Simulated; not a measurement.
**Hg2O3: one candidate structure**

Aim: relax Hg2O3 from this start, corundum type (R-3c, No. 167), and see where it ends.

Computed with an electronic-structure code (DFT PBE, scalar-relativistic, plane waves, PAW, unless a step's input says otherwise).

### Step 1. Starting point

The structure is trigonal, space group R-3c (No. 167). Conventional cell: a = 5.729 Å, b = 5.729 Å, c = 15.641 Å, α = 90.00°, β = 90.00°, γ = 120.00°. Hg (site symmetry 3) is surrounded by 6 O at 2.23 to 2.37 Å. O (site symmetry 2) has 4 Hg at 2.23 to 2.37 Å as nearest neighbours.

Structure file:

```xyz
10
Lattice="2.8645 1.6538 5.2138 -2.8645 1.6538 5.2138 0.0000 -3.3076 5.2138" Properties=species:S:1:pos:R:3 pbc="T T T"
Hg    0.0000    0.0000   13.3293
Hg    0.0000    0.0000   10.1328
Hg    0.0000    0.0000    2.3121
Hg    0.0000    0.0000    5.5086
O    -1.1100   -1.6538    6.5172
O     1.9872   -0.1344    6.5172
O    -0.8772    1.7882    6.5172
O     1.1100    1.6538    9.1241
O    -1.9872    0.1344    9.1241
O     0.8772   -1.7882    9.1241
```

### Step 2. Probe: one point at the start

input.yaml

```yaml
crystal:
  lattice:
    - [2.8644868628, 1.6538122613, 5.2137962519]
    - [-2.8644868628, 1.6538122613, 5.2137962519]
    - [0.0, -3.3076245227, 5.2137962519]
  atoms:
    - { symbol: Hg, position: [0.85218, 0.85218, 0.85218] }
    - { symbol: Hg, position: [0.64782, 0.64782, 0.64782] }
    - { symbol: Hg, position: [0.14782, 0.14782, 0.14782] }
    - { symbol: Hg, position: [0.35218, 0.35218, 0.35218] }
    - { symbol: O, position: [0.05625, 0.44375, 0.75] }
    - { symbol: O, position: [0.75, 0.05625, 0.44375] }
    - { symbol: O, position: [0.44375, 0.75, 0.05625] }
    - { symbol: O, position: [0.94375, 0.55625, 0.25] }
    - { symbol: O, position: [0.25, 0.94375, 0.55625] }
    - { symbol: O, position: [0.55625, 0.25, 0.94375] }
basis:
  ecutwfc: 420
kpoints:
  mp_grid: { grid: [6, 6, 6] }
hamiltonian:
  xc: pbe
scf:
  occupations: { method: gaussian, width: 0.1 }
  lower_state_search: "off"
output:
  forces: true
  stress: true
  eigenvalues: true
```

Launch:

```bash
$ dft run input.yaml --threads 1 --pin off --max-ram 2560MiB --backend cpu --events-out ev --progress --plain --runs-dir out
```

The log of the run (excerpt; [...] marks lines left out):

```text
Warning: RAYON_NUM_THREADS=1 ignored (pool sized by the plan → 1); use --threads N
[...]
Pseudopotentials: kind: paw
Pseudopotential: Hg, paw, valence charge 20, recommended cutoff 420 eV (normal), Hg.paw
Pseudopotential: O, paw, valence charge 6, recommended cutoff 420 eV (normal), O.paw
Functional definition: PBE
[...]
Crystal: 10 atoms, lattice volume = 148.197 Å³
Basis set: ecut = 420 eV, 2915 PW (Γ), exchange–correlation on 90×90×90 points (8 copies of the dense FFT grid, shifted against one another)
Bands: 70, of which v1, the nominal top of the filled ones, is band 58 counted from 1 (57 counted from 0)
Symmetry: 12 space group operations
Space group: R-3c (ITA 167), of the structure as read, at distance tolerance 5.3e-5 Å
[...]
Entropy (-TS):   -0.069116 eV (-6.912 meV/atom)
Fermi energy:    9.687309 eV
[...]
--- Forces (eV/Å), atoms counted from 1 ---
  atom   1  Hg     0.00000000     0.00000000    -0.20570508
  atom   2  Hg     0.00000000    -0.00000000     0.20570508
  atom   3  Hg    -0.00000000    -0.00000000     0.20570508
  atom   4  Hg    -0.00000000     0.00000000    -0.20570508
  atom   5  O     -0.31889652    -0.00000000     0.00000000
  atom   6  O      0.15944826    -0.27617249    -0.00000000
  atom   7  O      0.15944826     0.27617249     0.00000000
  atom   8  O      0.31889652    -0.00000000     0.00000000
[...]
--- Stress (GPa, compression-positive) ---
        1.045134      -0.000000      -0.000000
        0.000000       1.045134       0.000000
        0.000000       0.000000      -1.173895
  P = ⅓ Tr σ = 0.3055 GPa (3.055 kbar)
--- Band table (eV; the first three rows and the last of 32) ---
[...]
```

It took 7.5 s on 1 thread of Intel Xeon 6975P-C (Granite Rapids), shared host; peak memory 0.58 GiB.

The probe gives pressure 0.3 GPa, largest force 0.32 eV/Å, gap on this mesh none (metal). The gap decides the next run's mesh: 12×12×12 points.

(Continued in part 2 of 3.)
